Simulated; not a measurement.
A first try at a scan of ordered alloys across composition of Tc-Pd mixtures, using the Python package of the program (0.2.0).

The script, `tc_alloy.py`:
```python
from collections import Counter
import warnings

import dft as az
import numpy as np
from tabulate import tabulate


def fcc(a_site, a):
    return (
        az.Lattice.fcc(a)
        .space_group(225)
        .atom(a_site, (0, 0, 0))
        .primitive()
    )

A_FIRST, A_LAST = 3.85, 3.89


def run_phase(name, crystal):
    calc = (
        crystal
        .basis(650)
        .functional("r2scan", dispersion="d3bj")
        .kpoints(spacing=0.27)
        .occupations("fermi_dirac", width=0.05)
        .band_table()
    )
    calc = calc.relax(force_tolerance=0.01, max_steps=30, cell=True)
    return calc.run()


def volume_per_atom(outcome):
    return abs(np.linalg.det(outcome.lattice.cell_ang)) / len(outcome.lattice.sites)


def counts(outcome):
    return Counter(site.symbol for site in outcome.lattice.sites)

warnings.simplefilter("ignore", az.DeckWarning)

phases = {}
for k in range(4 + 1):
    a = A_FIRST + (A_LAST - A_FIRST) * k / 4
    cell = fcc("Tc", a).conventional().resolved()
    sites = [site.position for site in cell.sites if site.symbol == "Tc"]
    for position in sites[:k]:
        cell = cell.substitution("Pd", at=position, replaces="Tc")
    phases[f"Tc{4 - k}Pd{k}"] = cell.resolved()

done = {}
for name, crystal in phases.items():
    done[name] = run_phase(name, crystal)
    print(f"{name}: {done[name].report['energy_sigma0_ev']:.4f} eV, {len(done[name].lattice.sites)} atoms")

# mixing quantities against the straight line between the end members, both on this lattice
x = {name: counts(o)["Pd"] / (counts(o)["Tc"] + counts(o)["Pd"]) for name, o in done.items()}
first, last = min(x, key=x.get), max(x, key=x.get)
energy = {name: o.report["energy_sigma0_ev"] / len(o.lattice.sites) for name, o in done.items()}
volume = {name: volume_per_atom(o) for name, o in done.items()}
rows = []
for name in sorted(done, key=x.get):
    line = lambda table: (1 - x[name]) * table[first] + x[name] * table[last]
    rows.append((name, x[name], 1000 * (energy[name] - line(energy)), volume[name], 100 * (volume[name] / line(volume) - 1)))
print(tabulate(rows, headers=["cell", "x(Pd)", "E_mix (meV/atom)", "V (A^3/atom)", "excess V (%)"], floatfmt=".4f", tablefmt="psql"))
```

```console
$ python tc_alloy.py
Traceback (most recent call last):
  File "tc_alloy.py", line 53, in <module>
    done[name] = run_phase(name, crystal)
                 ~~~~~~~~~^^^^^^^^^^^^^^^
  File "tc_alloy.py", line 23, in run_phase
    .basis(650)
     ^^^^^
AttributeError: 'Crystal' object has no attribute 'basis'
```

Find the fault and give the corrected script.

The fault: settings are called on the crystal, without .calculation(). The change:

```diff
--- before
+++ after
@@ -21,3 +21,3 @@
     calc = (
-        crystal
+        crystal.calculation()
         .basis(650)
```

After the fix:

Output of `python tc_alloy.py`:
```text
Tc4Pd0: -21639.3894 eV, 4 atoms
Tc3Pd1: -23215.5364 eV, 4 atoms
Tc2Pd2: -24791.3154 eV, 4 atoms
Tc1Pd3: -26367.2138 eV, 4 atoms
Tc0Pd4: -27944.2252 eV, 4 atoms
+--------+---------+--------------------+----------------+----------------+
| cell   |   x(Pd) |   E_mix (meV/atom) |   V (A^3/atom) |   excess V (%) |
|--------+---------+--------------------+----------------+----------------|
| Tc4Pd0 |  0.0000 |             0.0000 |        14.1228 |         0.0000 |
| Tc3Pd1 |  0.2500 |            15.4767 |        14.0725 |        -1.2751 |
| Tc2Pd2 |  0.5000 |           122.9687 |        14.1961 |        -1.3177 |
| Tc1Pd3 |  0.7500 |           200.5938 |        14.4111 |        -0.7299 |
| Tc0Pd4 |  1.0000 |             0.0000 |        14.6485 |         0.0000 |
+--------+---------+--------------------+----------------+----------------+
```

What to keep in mind:
- Total energies depend on the potentials; only differences at equal settings carry meaning.
- The run is spin-unpolarised.
- The dispersion term runs with damping parameters of another functional.
- Dispersion corrections can be off by several per cent in the lattices of metals, and by several GPa in the pressure at a fixed cell.
- For the metals among these phases the mesh is modest: differences between phases can be off by up to 40 meV an atom.
- These are small ordered cells, with both end members on the same lattice, which need not be their own; they aren't random solutions. Differences under about 40 meV an atom lie within the error of mesh and functional.
- The cells are prototypes set up for this calculation and needn't exist.
- The script silences the warnings on its input, which a real study should read.
- Wall time of the script: 4.6 min on 1 thread of Arm Neoverse V2 (shared host), peak memory 0.73 GiB.

(Lines on the test bed's own set-up are left out of the output.)
